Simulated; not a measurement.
**VH3: a trial structure relaxed**

Where does VH3 go from the start given, AlF3 type (R-3c, No. 167)?

Computed with an electronic-structure code (DFT PBE, scalar-relativistic, plane waves, PAW, unless a step's input says otherwise).

## 1. The structure to begin with

The structure is trigonal, space group R-3c (No. 167). Conventional cell: a = 4.536 Å, b = 4.536 Å, c = 11.451 Å, α = 90.00°, β = 90.00°, γ = 120.00°. Around V (site symmetry -3) lie 6 H at 1.65 Å. Around H (site symmetry 2) lie 2 V at 1.65 Å.

Structure file:

```xyz
8
Lattice="2.2681 1.3095 3.8169 -2.2681 1.3095 3.8169 0.0000 -2.6190 3.8169" Properties=species:S:1:pos:R:3 pbc="T T T"
V     0.0000    0.0000    5.7254
V     0.0000    0.0000    0.0000
H    -0.3289   -1.3095    4.7711
H     1.2985    0.3699    4.7711
H    -0.9696    0.9396    4.7711
H     0.3289    1.3095    6.6796
H    -1.2985   -0.3699    6.6796
H     0.9696   -0.9396    6.6796
```

## 2. A first look at the start

input.yaml reads:

```yaml
crystal:
  lattice:
    - [2.2680817057, 1.3094775833, 3.8169180292]
    - [-2.2680817057, 1.3094775833, 3.8169180292]
    - [0.0, -2.6189551666, 3.8169180292]
  atoms:
    - { symbol: V, position: [0.5, 0.5, 0.5], spin: 2.0 }
    - { symbol: V, position: [0.0, 0.0, 0.0], spin: 2.0 }
    - { symbol: H, position: [0.1775, 0.3225, 0.75] }
    - { symbol: H, position: [0.75, 0.1775, 0.3225] }
    - { symbol: H, position: [0.3225, 0.75, 0.1775] }
    - { symbol: H, position: [0.8225, 0.6775, 0.25] }
    - { symbol: H, position: [0.25, 0.8225, 0.6775] }
    - { symbol: H, position: [0.6775, 0.25, 0.8225] }
basis:
  ecutwfc: 420
kpoints:
  mp_grid: { grid: [6, 6, 6] }
hamiltonian:
  xc: pbe
scf:
  occupations: { method: gaussian, width: 0.1 }
  lower_state_search: "off"
output:
  forces: true
  stress: true
  eigenvalues: true
  populations: true
magnetization:
  spin_polarized: true
```

Run with:

```console
$ dft run input.yaml --threads 1 --pin off --max-ram 2560MiB --backend cpu --events-out ev --progress --plain --runs-dir out
```

Log, shortened:

```text
[...]
SCF converged after 14 iterations
an eigenvalue changed by more than its tolerance at an iteration that met the thresholds in force, so the SCF went on 1 time: the last check found none over its tolerance
Magnetization: 3.9720 μB (17.9860 up, 14.0140 down)
Absolute magnetization: 4.0647 μB (∫|ρ↑−ρ↓|, with the PAW one-centre terms)
Spin contamination: 0.0088 ħ² per cell (⟨S²⟩ above its minimum at these occupations)
[...]
Free energy (F): -5916.607875 eV
[...]
E sigma→0 (E₀):  -5916.597252 eV
Entropy (-TS):   -0.021245 eV (-2.656 meV/atom)
Fermi energy:    5.247137 eV
[...]
--- Forces (eV/Å), atoms counted from 1 ---
  atom   1  V      0.00000000     0.00000000    -0.00000000
[...]
  atom   7  H     -0.23902286     0.41399974     0.00000000
  atom   8  H     -0.23902286    -0.41399974    -0.00000000
[...]
--- Stress (GPa, compression-positive) ---
       14.699612      -0.000000       0.000000
       -0.000000      14.699612       0.000000
        0.000000       0.000000      14.175665
  P = ⅓ Tr σ = 14.5250 GPa (145.250 kbar)
--- Band table (eV; the first three rows and the last of 64) ---
[... band rows left out ...]
[...]
--- Löwdin populations: 8 sites ---
  site symbol       q [e]    m [muB]
     0      V     12.0228     2.0330
     1      V     12.0228     2.0330
     2      H      1.3116    -0.0204
     3      H      1.3116    -0.0204
     4      H      1.3116    -0.0204
     5      H      1.3116    -0.0204
     6      H      1.3116    -0.0204
     7      H      1.3116    -0.0204
  spilling = 0.002650 (of n_electrons = 32.000000)
```

Wall time 11 s (1 thread of Arm Neoverse V2, shared host); peak memory 0.38 GiB.

By site:

| atom | moment in the atom's sphere (μB) | Löwdin electrons |
| --- | --- | --- |
| V1 | 1.12 | 12.02 |
| V2 | 1.12 | 12.02 |
| H3 | 0.01 | 1.31 |
| H4 | 0.01 | 1.31 |
| H5 | 0.01 | 1.31 |
| H6 | 0.01 | 1.31 |
| H7 | 0.01 | 1.31 |
| H8 | 0.01 | 1.31 |

Read-out: pressure 14.5 GPa, largest force 0.48 eV/Å, gap on this mesh none (metal). With stress or forces this large, a rough relaxation on a coarse mesh goes ahead of the careful one.

## 3. Coarse relaxation

input.yaml: that of step 2 with these lines changed.

```diff
@@ -6,4 +6,4 @@
   atoms:
-    - { symbol: V, position: [0.5, 0.5, 0.5], spin: 2.0 }
-    - { symbol: V, position: [0.0, 0.0, 0.0], spin: 2.0 }
+    - { symbol: V, position: [0.5, 0.5, 0.5], spin: 1.23 }
+    - { symbol: V, position: [0.0, 0.0, 0.0], spin: 1.23 }
     - { symbol: H, position: [0.1775, 0.3225, 0.75] }
@@ -30 +30,6 @@
   spin_polarized: true
+relax:
+  adjacent_minimum: "off"
+  f_tol: 0.04
+  max_steps: 70
+  cell: { stress_tol: 0.4 }
```

Run with:

```console
$ dft run input.yaml --threads 1 --pin off --max-ram 2560MiB --backend cpu --events-out ev --progress --plain --runs-dir out
```

Log:

```text
Warning: RAYON_NUM_THREADS=1 ignored (pool sized by the plan → 1); use --threads N
Engine: dft, aarch64-unknown-linux-gnu
Pseudopotentials: kind: paw
Pseudopotential: V, paw, valence charge 13, recommended cutoff 420 eV (normal), V.paw
Pseudopotential: H, paw, valence charge 1, recommended cutoff 420 eV (normal), H.paw
Functional definition: PBE
  parameter kappa = 0.804
  parameter beta = 0.06672455060314922
  exchange = pbe_x(kappa = kappa, mu = beta*pi^2/3)
  correlation = pbe_c(beta = beta)
Crystal: 8 atoms, lattice volume = 68.018 Å³
Basis set: ecut = 420 eV, 1315 PW (Γ), exchange–correlation on 64×64×64 points (8 copies of the dense FFT grid, shifted against one another)
Bands: 26, of which v1, the nominal top of the filled ones, is band 16 counted from 1 (15 counted from 0)
Symmetry: 12 space group operations
Space group: R-3c (ITA 167), of the structure as read, at distance tolerance 4.1e-5 Å
Magnetic group: BNS 167.103 (UNI 1333), of the structure as read, at distance tolerance 4.1e-5 Å
k-points: 32 of 216
Non-local potential: V, projectors of the file, l = 0: 3, l = 1: 2, l = 2: 3, l = 3: 1
Non-local potential: H, projectors of the file, l = 0: 2, l = 1: 1
PAW form: soft (Blöchl's): semilocal exchange-correlation on the pseudo side does not see the compensation charge
PAW one-centre angular grid: V, 590 points (default); XC on 64 Gauss nodes
PAW one-centre angular grid: H, 110 points (default); XC on 64 Gauss nodes
Initial density: superposition of atomic densities (chi_scale 0.1, normalization cell, long waves kept (reshape's long-wave potential 0.00 eV rms))
Starting moments: Σ|m| = 2.46 μB on 2 of 8 sites
Initial wavefunctions: pseudopotential atomic-orbital guess
Functional: x = pbe(κ = 0.804, μ = 0.2195149727645171), c = pbe(β = 0.06672455060314922)
SCF iter   1: F=—  HF=-5918.719527 eV  |F-HF|=—  |Δ(HF+E_count)|=         —  Δρ=8.10e-2 (↑8.10e-2 ↓5.83e-2)  dr2=9.48e0  dr2_m=3.80e-1  M=1.958 μB ∫|m|=2.006 μB  β_m=0.30  ethr=3.10e-3  ⟨swp⟩=4.4  Hψ=5993  notcnv=0
preconditioner: auto → Kerker (q_TF=auto, 2.406 Å⁻¹)  [metal: Δε(μ)=0.007 eV  Ē_g=7.716 eV  σ=0.100 eV  W_gap=0.04  n_scr=14 (ndim 8)  ℏωp=18.0 eV  f_vac=0.000  D(μ)=6.86/eV (n_scr^D=88)]
spin=Collinear: Kerker preconditioning applied to the charge; magnetization (m = ρ↑ − ρ↓) channel mixes plain (no charge-response kernel on spin).
SCF iter   2: F=—  HF=-5917.040531 eV  |F-HF|=—  |Δ(HF+E_count)|=    1.68e0  Δρ=4.01e-2 (↑3.67e-2 ↓4.01e-2)  dr2=2.92e0  dr2_m=6.17e-2  M=2.490 μB ∫|m|=2.541 μB  β_m=0.30  ethr=3.10e-3  ⟨swp⟩=2.9  Hψ=3581  notcnv=0  defer=196
SCF iter   3: F=—  HF=-5916.462896 eV  |F-HF|=—  |Δ(HF+E_count)|=   5.78e-1  Δρ=2.45e-2 (↑2.45e-2 ↓2.11e-2)  dr2=7.73e-1  dr2_m=1.46e-1  M=3.015 μB ∫|m|=3.064 μB  β_m=1.00  ethr=3.10e-3  ⟨swp⟩=2.1  Hψ=2678  notcnv=0  defer=194
SCF iter   4: F=—  HF=-5916.434850 eV  |F-HF|=—  |Δ(HF+E_count)|=   2.80e-2  Δρ=1.19e-2 (↑8.12e-3 ↓1.19e-2)  dr2=8.58e-2  dr2_m=3.92e-2  M=3.476 μB ∫|m|=3.529 μB  β_m=1.00  ethr=2.42e-3  ⟨swp⟩=2.3  Hψ=3158  notcnv=0  defer=182
SCF iter   5: F=—  HF=-5916.479488 eV  |F-HF|=—  |Δ(HF+E_count)|=   4.46e-2  Δρ=9.47e-3 (↑9.47e-3 ↓7.07e-3)  dr2=5.93e-2  dr2_m=3.31e-2  M=3.791 μB ∫|m|=3.855 μB  β_m=1.00  ethr=2.68e-4  ⟨swp⟩=2.5  Hψ=2797  notcnv=0  defer=191
SCF iter   6: F=—  HF=-5916.529466 eV  |F-HF|=—  |Δ(HF+E_count)|=   5.00e-2  Δρ=6.48e-3 (↑6.48e-3 ↓5.75e-3)  dr2=8.63e-2  dr2_m=5.38e-4  M=3.844 μB ∫|m|=3.916 μB  β_m=0.30  ethr=1.85e-4  ⟨swp⟩=2.1  Hψ=2568  notcnv=0  defer=190
SCF iter   7: F=—  HF=-5916.561181 eV  |F-HF|=—  |Δ(HF+E_count)|=   3.17e-2  Δρ=3.21e-3 (↑3.21e-3 ↓2.58e-3)  dr2=1.45e-3  dr2_m=4.58e-3  M=3.917 μB ∫|m|=3.994 μB  β_m=1.00  ethr=1.85e-4  ⟨swp⟩=3.0  Hψ=3081  notcnv=0  defer=186
SCF iter   8: F=—  HF=-5916.579583 eV  |F-HF|=—  |Δ(HF+E_count)|=   1.84e-2  Δρ=6.92e-4 (↑6.92e-4 ↓4.50e-4)  dr2=1.50e-4  dr2_m=1.73e-4  M=3.939 μB ∫|m|=4.023 μB  β_m=1.00  ethr=4.53e-6  ⟨swp⟩=2.0  Hψ=2782  notcnv=0  defer=186
SCF iter   9: F=—  HF=-5916.592812 eV  |F-HF|=—  |Δ(HF+E_count)|=   1.32e-2  Δρ=4.00e-4 (↑4.00e-4 ↓2.81e-4)  dr2=3.45e-5  dr2_m=5.44e-5  M=3.949 μB ∫|m|=4.037 μB  β_m=0.30  ethr=4.69e-7  ⟨swp⟩=2.0  Hψ=2511  notcnv=0  defer=186
Mixer restart at iter 9: flushing history
spin-set hold released at iteration 9 (site moments contracting): the magnetisation degrees of freedom join the quasi-Newton model from the next iteration; the mixer history was flushed
SCF iter  10: F=—  HF=-5916.600204 eV  |F-HF|=—  |Δ(HF+E_count)|=   7.39e-3  Δρ=6.91e-4 (↑6.91e-4 ↓2.79e-4)  dr2=1.50e-4  dr2_m=1.29e-4  M=3.956 μB ∫|m|=4.044 μB  β_m=0.65  ethr=1.08e-7  ⟨swp⟩=2.4  Hψ=2623  notcnv=0  defer=186
SCF iter  11: F=—  HF=-5916.607878 eV  |F-HF|=—  |Δ(HF+E_count)|=   7.67e-3  Δρ=3.84e-4 (↑2.53e-4 ↓3.84e-4)  dr2=1.64e-4  dr2_m=5.78e-6  M=3.971 μB ∫|m|=4.063 μB  β_m=0.59  ethr=1.08e-7  ⟨swp⟩=2.7  Hψ=2874  notcnv=0  defer=186
SCF iter  12: F=—  HF=-5916.607852 eV  |F-HF|=—  |Δ(HF+E_count)|=   2.59e-5  Δρ=1.76e-4 (↑1.76e-4 ↓1.33e-4)  dr2=1.34e-5  dr2_m=1.29e-5  M=3.972 μB ∫|m|=4.064 μB  β_m=0.77  ethr=1.08e-7  ⟨swp⟩=2.0  Hψ=2550  notcnv=0  defer=186
SCF iter  13: F=—  HF=-5916.607872 eV  |F-HF|=—  |Δ(HF+E_count)|=   1.97e-5  Δρ=3.72e-5 (↑2.49e-5 ↓3.72e-5)  dr2=1.98e-6  dr2_m=2.92e-7  M=3.972 μB ∫|m|=4.065 μB  β_m=0.89  ethr=4.18e-8  ⟨swp⟩=2.0  Hψ=1987  notcnv=0  defer=186
SCF iter  14: F=—  HF=-5916.607874 eV  |F-HF|=—  |Δ(HF+E_count)|=   2.19e-6  Δρ=8.87e-6 (↑8.87e-6 ↓8.54e-6)  dr2=3.79e-7  dr2_m=1.59e-9  M=3.972 μB ∫|m|=4.065 μB  β_m=0.94  ethr=6.20e-9  ⟨swp⟩=2.0  Hψ=1900  notcnv=0  defer=186
SCF iter  15: F=-5916.607875 eV  HF=-5916.607875 eV  |F-HF|=1.30e-8  |Δ(HF+E_count)|=   6.80e-7  Δρ=3.17e-6 (↑3.17e-6 ↓3.00e-6)  dr2=3.31e-8  dr2_m=4.30e-10  M=3.972 μB ∫|m|=4.065 μB  ethr=3.13e-10  ⟨swp⟩=7.6  Hψ=6874  notcnv=0
SCF 1 converged in 15 iterations: F = -5916.607875 eV  dr2 = 3.31e-8
relax step   1: F+E_penalty+E_count = -5916.60787452 eV  Δ(F+E_penalty+E_count) = +0.000e0 eV  max|allowed force component| = 4.780e-1 eV/Å  Δτ_max = 0.0000 Å  P = +14.525 GPa  Ω = 68.018 Å³  (15 SCF iters, dr2 threshold 1.00e-7 eV, accepted)
[... from here on, the SCF cycles and remarks between the steps are left out ...]
relax step   2: F+E_penalty+E_count = -5917.12597757 eV  Δ(F+E_penalty+E_count) = -5.181e-1 eV  max|allowed force component| = 2.329e-1 eV/Å  Δτ_max = 0.0674 Å  P = +2.513 GPa  Ω = 75.520 Å³  energy of the carried Pulay correction = -9.969e-3 eV  (9 SCF iters, dr2 threshold 8.00e-7 eV, accepted)
relax step   3: F+E_penalty+E_count = -5917.32209105 eV  Δ(F+E_penalty+E_count) = -1.961e-1 eV  max|allowed force component| = 5.105e-2 eV/Å  Δτ_max = 0.1949 Å  P = -2.538 GPa  Ω = 74.273 Å³  energy of the carried Pulay correction = -8.385e-3 eV  (10 SCF iters, dr2 threshold 8.00e-7 eV, accepted)
relax step   4: F+E_penalty+E_count = -5917.39716236 eV  Δ(F+E_penalty+E_count) = -7.507e-2 eV  max|allowed force component| = 1.781e-1 eV/Å  Δτ_max = 0.1972 Å  P = -4.920 GPa  Ω = 69.014 Å³  energy of the carried Pulay correction = -1.387e-3 eV  (8 SCF iters, dr2 threshold 8.00e-7 eV, accepted)
relax step   5: F+E_penalty+E_count = -5917.47038267 eV  Δ(F+E_penalty+E_count) = -7.322e-2 eV  max|allowed force component| = 5.528e-2 eV/Å  Δτ_max = 0.0080 Å  P = -1.916 GPa  Ω = 66.151 Å³  energy of the carried Pulay correction = +2.653e-3 eV  (6 SCF iters, dr2 threshold 8.00e-7 eV, accepted)
relax step   6: F+E_penalty+E_count = -5917.49227913 eV  Δ(F+E_penalty+E_count) = -2.190e-2 eV  max|allowed force component| = 1.013e-3 eV/Å  Δτ_max = 0.0485 Å  P = +0.581 GPa  Ω = 62.726 Å³  energy of the carried Pulay correction = +7.718e-3 eV  (7 SCF iters, dr2 threshold 8.00e-7 eV, accepted)
relax step   7: F+E_penalty+E_count = -5917.49309438 eV  Δ(F+E_penalty+E_count) = -8.152e-4 eV  max|allowed force component| = 1.156e-2 eV/Å  Δτ_max = 0.0162 Å  P = +0.271 GPa  Ω = 63.477 Å³  energy of the carried Pulay correction = +6.586e-3 eV  (6 SCF iters, dr2 threshold 8.00e-7 eV, accepted)
relax step   8: F+E_penalty+E_count = -5917.49367030 eV  Δ(F+E_penalty+E_count) = -5.759e-4 eV  max|allowed force component| = 2.333e-3 eV/Å  Δτ_max = 0.0050 Å  P = +0.024 GPa  Ω = 63.483 Å³  energy of the carried Pulay correction = +6.577e-3 eV  (4 SCF iters, dr2 threshold 4.80e-7 eV, accepted)
relax step   9: F+E_penalty+E_count = -5917.49010672 eV  Δ(F+E_penalty+E_count) = +3.564e-3 eV  max|allowed force component| = 2.101e-3 eV/Å  Δτ_max = 0.0000 Å  P = -0.017 GPa  Ω = 63.483 Å³  stress off target by 1.22e-1 GPa  SCF on the basis re-selected at this cell (its energy is not comparable with the rows above)  (5 SCF iters)
basis re-selected at this cell: Δ(F+E_penalty+E_count) = +3.564e-3 eV, ΔP = -0.041 GPa vs the last step (what re-selecting the basis moved, of the pressure what is left beyond the Pulay correction that the steps carried, after the strain that the cell walked since its last selection, with what the two solves' SCF thresholds leave and, on support functions, any second-order correction that the steps lacked; it is no measure of the basis error at this ecutwfc). This SCF's stress stands 1.22e-1 GPa from its target on what of the cell is left free (relax.cell.stress_tol is 4.00e-1 GPa) and its largest allowed force component is 2.10e-3 eV/Å (relax.f_tol is 4.00e-2 eV/Å): within both
SCF converged after 5 iterations
Magnetization: 3.9997 μB (17.9998 up, 14.0002 down)
Absolute magnetization: 4.1773 μB (∫|ρ↑−ρ↓|, with the PAW one-centre terms)
Spin contamination: 0.0217 ħ² per cell (⟨S²⟩ above its minimum at these occupations)
Per-site moments (μB) at R_I (Å): [(1.2451017944255334, 0.73165741213527), (1.2451017944255331, 0.73165741213527), (-0.001210965679241865, 0.73165741213527), (-0.001210965679241849, 0.7316574121352702), (-0.001210965679241954, 0.7316574121352701), (-0.0012109656792418713, 0.7316574121352704), (-0.001210965679241755, 0.73165741213527), (-0.0012109656792419475, 0.7316574121352702)]
Free energy (F): -5917.490107 eV
Harris-Foulkes:  -5917.490107 eV  (|F-HF|=5.78e-9)
Internal energy: -5917.462135 eV  (E = F + TS)
E sigma→0 (E₀):  -5917.476121 eV
Entropy (-TS):   -0.027971 eV (-3.496 meV/atom)
Fermi energy:    6.128830 eV
--- Per-component energies (eV) ---
  E_band       = -562.077151
  E_kinetic    = 748.034025
  E_local      = -2909.983919  (includes V_loc(G=0)·N_el)
  E_nonlocal   = -82.002511
  E_hartree    = 1238.271249
  E_xc         = -312.013886
  E_vxc        = -396.572205  (∫ρ·V_xc dr)
  E_paw        = -2228.334111  (= ΣΔE_a)
  E_vpaw       = -398.091286  (= ΣTr[D̂ρ^β])
  E_aug_tail   = -0.006805  (compensation charges beyond the density's cutoff)
  E_ewald      = -2371.426177
  E_smearing   = -0.027971  (= −TS)
  E_closure    = 0.000000  (closes the sum)
  Σ components = -5917.490107   (vs F -5917.490107, Δ=0.00e0)
--- Forces (eV/Å), atoms counted from 1 ---
  atom   1  V     -0.00000000     0.00000000     0.00000000
  atom   2  V      0.00000000    -0.00000000    -0.00000000
  atom   3  H     -0.00210109     0.00000000    -0.00000000
  atom   4  H      0.00105055    -0.00181960     0.00000000
  atom   5  H      0.00105055     0.00181960     0.00000000
  atom   6  H      0.00210109    -0.00000000     0.00000000
  atom   7  H     -0.00105055     0.00181960    -0.00000000
  atom   8  H     -0.00105055    -0.00181960    -0.00000000
  max |Σ_I F_I| component: 4.34e-19 eV/Å
--- Stress (GPa, compression-positive) ---
       -0.086885      -0.000000      -0.000000
       -0.000000      -0.086885       0.000000
       -0.000000       0.000000       0.122246
  P = ⅓ Tr σ = -0.0172 GPa (-0.172 kbar)
--- Band table (eV; the first three rows and the last of 64) ---
  k-point 0 ↑: bands = ["-58.8145", "-58.7921", "-32.6901", "-32.6614", "-32.6614", "-32.5936", "-32.5936", "-32.5909", "-2.2697", "1.8197", "1.8197", "4.2385", "4.5505", "4.7541", "4.7541", "5.9410", "5.9410", "6.5475", "6.5475", "6.6414", "7.2870", "7.2870", "12.5851", "12.5851", "13.5498", "13.6264"]
[... 3 lines left out ...]
--- Relaxed structure (8 steps of the walk, 8 accepted, 1 SCFs on fresh bases) ---
  F+E_penalty+E_count = -5917.49010672 eV   max|allowed force component| = 2.101e-3 eV/Å   (the final SCF, on the basis selected at the relaxed cell)
  cell:  # Å, volume = 63.4828 Å³
    - [2.140627783405806, 1.2358920269841338, 3.999289591661787]
    - [-2.140627783405806, 1.2358920269841338, 3.999289591661787]
    - [1.6264233882212643e-33, -2.471784053968268, 3.999289591661787]
  atoms:
    - { symbol: V, position: [0.49999999999999994, 0.49999999999999994, 0.5] }
    - { symbol: V, position: [-3.1837750285059663e-19, -5.095879287842212e-19, 8.279654316348163e-19] }
    - { symbol: H, position: [0.06623156061452518, 0.43376843938547494, 0.75] }
    - { symbol: H, position: [0.7500000000000002, 0.06623156061452506, 0.4337684393854749] }
    - { symbol: H, position: [0.4337684393854748, 0.7500000000000001, 0.06623156061452518] }
    - { symbol: H, position: [0.9337684393854748, 0.5662315606145252, 0.25000000000000017] }
    - { symbol: H, position: [0.24999999999999983, 0.933768439385475, 0.5662315606145252] }
    - { symbol: H, position: [0.5662315606145252, 0.24999999999999994, 0.933768439385475] }
--- Löwdin populations: 8 sites ---
  site symbol       q [e]    m [muB]
     0      V     12.0719     2.0749
     1      V     12.0719     2.0749
     2      H      1.2870    -0.0318
     3      H      1.2870    -0.0318
     4      H      1.2870    -0.0318
     5      H      1.2870    -0.0318
     6      H      1.2870    -0.0318
     7      H      1.2870    -0.0318
  spilling = 0.004188 (of n_electrons = 32.000000)
```

Run time: 56 s. Hardware: 1 thread of Arm Neoverse V2, shared host; peak memory 0.39 GiB.

Step by step:

```
step  E - E(step 1) (eV/cell)  largest force component (eV/Å)  pressure (GPa)  volume (Å³)
   1                   0.0000                          0.4780           14.53        68.02
   2                  -0.5181                          0.2329            2.51        75.52
   3                  -0.7142                          0.0511           -2.54        74.27
   4                  -0.7893                          0.1781           -4.92        69.01
   5                  -0.8625                          0.0553           -1.92        66.15
   6                  -0.8844                          0.0010            0.58        62.73
   7                  -0.8852                          0.0116            0.27        63.48
   8                  -0.8858                          0.0023            0.02        63.48
   9                  -0.8822                          0.0021           -0.02        63.48
```

Step 1 is the start. Step 9 repeats the geometry before it on a plane-wave basis chosen anew for that cell, so its energy need not be comparable with the rows above.

Lengths and angles in the start's conventional setting:

|  | before | after | change |
| --- | --- | --- | --- |
| a (Å) | 4.536 | 4.281 | -5.6 % |
| b (Å) | 4.536 | 4.281 | -5.6 % |
| c (Å) | 11.451 | 11.998 | +4.8 % |
| volume (Å³/atom) | 8.50 | 7.94 | -6.7 % |
| shortest distance (Å) | 1.653 | 1.774 | +7.3 % |
| space group (0.01 Å) | R-3c | R-3c | same |

Forces and stress were held to the start's 12 operations: a distortion of lower symmetry was not tested.

By site:

| atom | moment in the atom's sphere (μB) | Löwdin electrons |
| --- | --- | --- |
| V1 | 1.25 | 12.07 |
| V2 | 1.25 | 12.07 |
| H3 | 0.00 | 1.29 |
| H4 | 0.00 | 1.29 |
| H5 | 0.00 | 1.29 |
| H6 | 0.00 | 1.29 |
| H7 | 0.00 | 1.29 |
| H8 | 0.00 | 1.29 |

(Part 1 of 3 ends here.)
